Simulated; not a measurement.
**CCSD/cc-pVDZ run of CH4F2OSi (SMILES C[Si](O)(F)F)**

What is the vertical ionisation energy of CH4F2OSi at CCSD/cc-pVDZ? 

The calculation is run with an electronic-structure code.

98 further runs of the same task are left out: 1 that didn't finish, 97 set aside as unsound or not needed. Runs told in other sessions of the task aren't counted.

**1. The molecule**

The species is CH4F2OSi (9 atoms), meant as a singlet with charge 0. As SMILES, `C[Si](O)(F)F`. The coordinates come from a PBE0-D4/def2-TZVP relaxation. This is one conformer, not always the lowest.

Bond lengths: C1–Si2 1.831 Å, Si2–O3 1.621 Å, Si2–F4 1.590 Å, Si2–F5 1.590 Å, C1–H6 1.092 Å, C1–H7 1.092 Å, C1–H8 1.092 Å, O3–H9 0.958 Å. Some angles: C1–Si2–O3 109.9°, C1–Si2–F4 111.2°, C1–Si2–F5 111.2°, O3–Si2–F4 110.0°, O3–Si2–F5 110.0°, F4–Si2–F5 104.6°, Si2–C1–H6 110.5°, Si2–C1–H7 110.5°, Si2–C1–H8 110.6°, Si2–O3–H9 119.7°.

**2. A single-point energy at CCSD/cc-pVDZ**

Input file molecule.yaml:

```yaml
crystal:
  periodic: [false, false, false]
  atoms:
    - {symbol: C, position_ang: [-1.189400, 0.338900, -0.162200]}
    - {symbol: Si, position_ang: [0.580100, -0.130700, -0.192500]}
    - {symbol: O, position_ang: [1.083400, -0.479900, 1.308000]}
    - {symbol: F, position_ang: [0.827400, -1.374000, -1.151900]}
    - {symbol: F, position_ang: [1.471900, 1.032700, -0.807900]}
    - {symbol: H, position_ang: [-1.795500, -0.480100, 0.229600]}
    - {symbol: H, position_ang: [-1.342100, 1.213300, 0.473300]}
    - {symbol: H, position_ang: [-1.540100, 0.577500, -1.168100]}
    - {symbol: H, position_ang: [1.992700, -0.743900, 1.454700]}
basis:
  gaussian: {orbitals: cc-pVDZ}
correlation: {method: ccsd, frozen_orbitals: {C: 1, F: 1, H: 0, O: 1, Si: 5}}
accuracy: high
scf: {omitted_lower_state_checks: [cluster_reference, increment]}
```

The run is started by

```bash
$ dft run molecule.yaml --threads 1 --pin off --max-ram 3480MiB --events-out events.jsonl --progress --plain --runs-dir runs
```

The program printed, cut to the lines that bear on the results:

```text
Warning: RAYON_NUM_THREADS=1 ignored (pool sized by the plan → 1); use --threads N
Functional definition: HF
  name "HF"
[...]
2129 factors; integrals over basis functions are off by at most 3.5e-9 eV
[...]
mean field -16410.37013013 eV, -603.0699789337 hartree, gradient 1.0e-7 eV, S^2 0.000000; 0 other end points of the search recorded, 0 dependent functions left out
9 core orbitals not correlated: weight in the atoms' cores, before any rotation towards them, 1.000 or more for the frozen orbitals, at most 0.000 for the correlated occupied ones
reference -16410.37013013 eV, -603.0699789337 hartree; 16, 16 occupied and 69, 69 virtual orbitals, 2129 factors
second order -21.64615890 eV of doubles, -0.00000000 eV of singles
cycle   1  -21.87833740 eV  change   -2.3e-1 eV  update   9.4e-2
[...]
cycle  19  -22.40986768 eV  change  -5.3e-10 eV  update   2.0e-9
Total energy: -16432.77999780 eV, -603.8935263809 hartree
Checks for a lower state left out: cluster_reference, increment
```


**3. The doublet cation at the same level**

Input file input.yaml:

```yaml
crystal:
  periodic: [false, false, false]
  atoms:
    - {symbol: C, position_ang: [-1.189400, 0.338900, -0.162200]}
    - {symbol: Si, position_ang: [0.580100, -0.130700, -0.192500]}
    - {symbol: O, position_ang: [1.083400, -0.479900, 1.308000]}
    - {symbol: F, position_ang: [0.827400, -1.374000, -1.151900]}
    - {symbol: F, position_ang: [1.471900, 1.032700, -0.807900]}
    - {symbol: H, position_ang: [-1.795500, -0.480100, 0.229600]}
    - {symbol: H, position_ang: [-1.342100, 1.213300, 0.473300]}
    - {symbol: H, position_ang: [-1.540100, 0.577500, -1.168100]}
    - {symbol: H, position_ang: [1.992700, -0.743900, 1.454700]}
basis:
  gaussian: {orbitals: cc-pVDZ}
magnetization: {spin_polarized: true, initial_magnetization: 1}
total_charge: 1
accuracy: high
scf: {omitted_lower_state_checks: [cluster_reference, increment]}
correlation: {method: ccsd, frozen_orbitals: {C: 1, F: 1, H: 0, O: 1, Si: 5}}
```

The run is started by

```bash
$ dft run input.yaml --threads 1 --pin off --max-ram 3480MiB --events-out events.jsonl --progress --plain --runs-dir runs
```

The program printed, cut to the lines that bear on the results:

```text
Warning: RAYON_NUM_THREADS=1 ignored (pool sized by the plan → 1); use --threads N
[... 2 set-up lines as earlier in the session ...]
[...]
2127 factors; integrals over basis functions are off by at most 3.5e-9 eV
[...]
mean field -16398.71883392 eV, -602.6418016959 hartree, gradient 1.9e-8 eV, S^2 0.755577; 9 other end points of the search recorded, 0 dependent functions left out
9 core orbitals not correlated: weight in the atoms' cores, before any rotation towards them, 1.000 or more for the frozen orbitals, at most 0.000 for the correlated occupied ones
reference -16398.71883392 eV, -602.6418016959 hartree; 16, 15 occupied and 69, 70 virtual orbitals, 2127 factors
second order -20.37676721 eV of doubles, -0.00000000 eV of singles
cycle   1  -20.79354310 eV  change   -4.2e-1 eV  update   1.1e-1
[...]
cycle  47  -21.40473459 eV  change   5.4e-10 eV  update   2.7e-9
Total energy: -16420.12356852 eV, -603.4284111835 hartree
Checks for a lower state left out: cluster_reference, increment
```

Run time: 4 min. 

**4. Results**

Level: CCSD/cc-pVDZ, 9 core orbitals frozen.

| quantity | value |
| --- | --- |
| singlet CH4F2OSi: total energy | -603.89353 Eh |
| singlet CH4F2OSi: correlation energy (9 core orbitals frozen) | -823.5 mEh |
| singlet CH4F2OSi: T1 diagnostic | 0.011 |
| doublet cation: total energy | -603.42841 Eh |
| doublet cation: correlation energy (9 core orbitals frozen) | -786.6 mEh |
| doublet cation: ⟨S²⟩ of the reference determinant | 0.756 |
| doublet cation: T1 diagnostic | 0.022 |
| vertical ionisation energy (to the doublet cation) | 12.656 eV |

In words: Removing an electron at fixed nuclei costs 12.66 eV (292 kcal/mol).

Hardware used for the timed run behind this: one thread of Arm Neoverse V1. The host was shared, and the program was a development build.
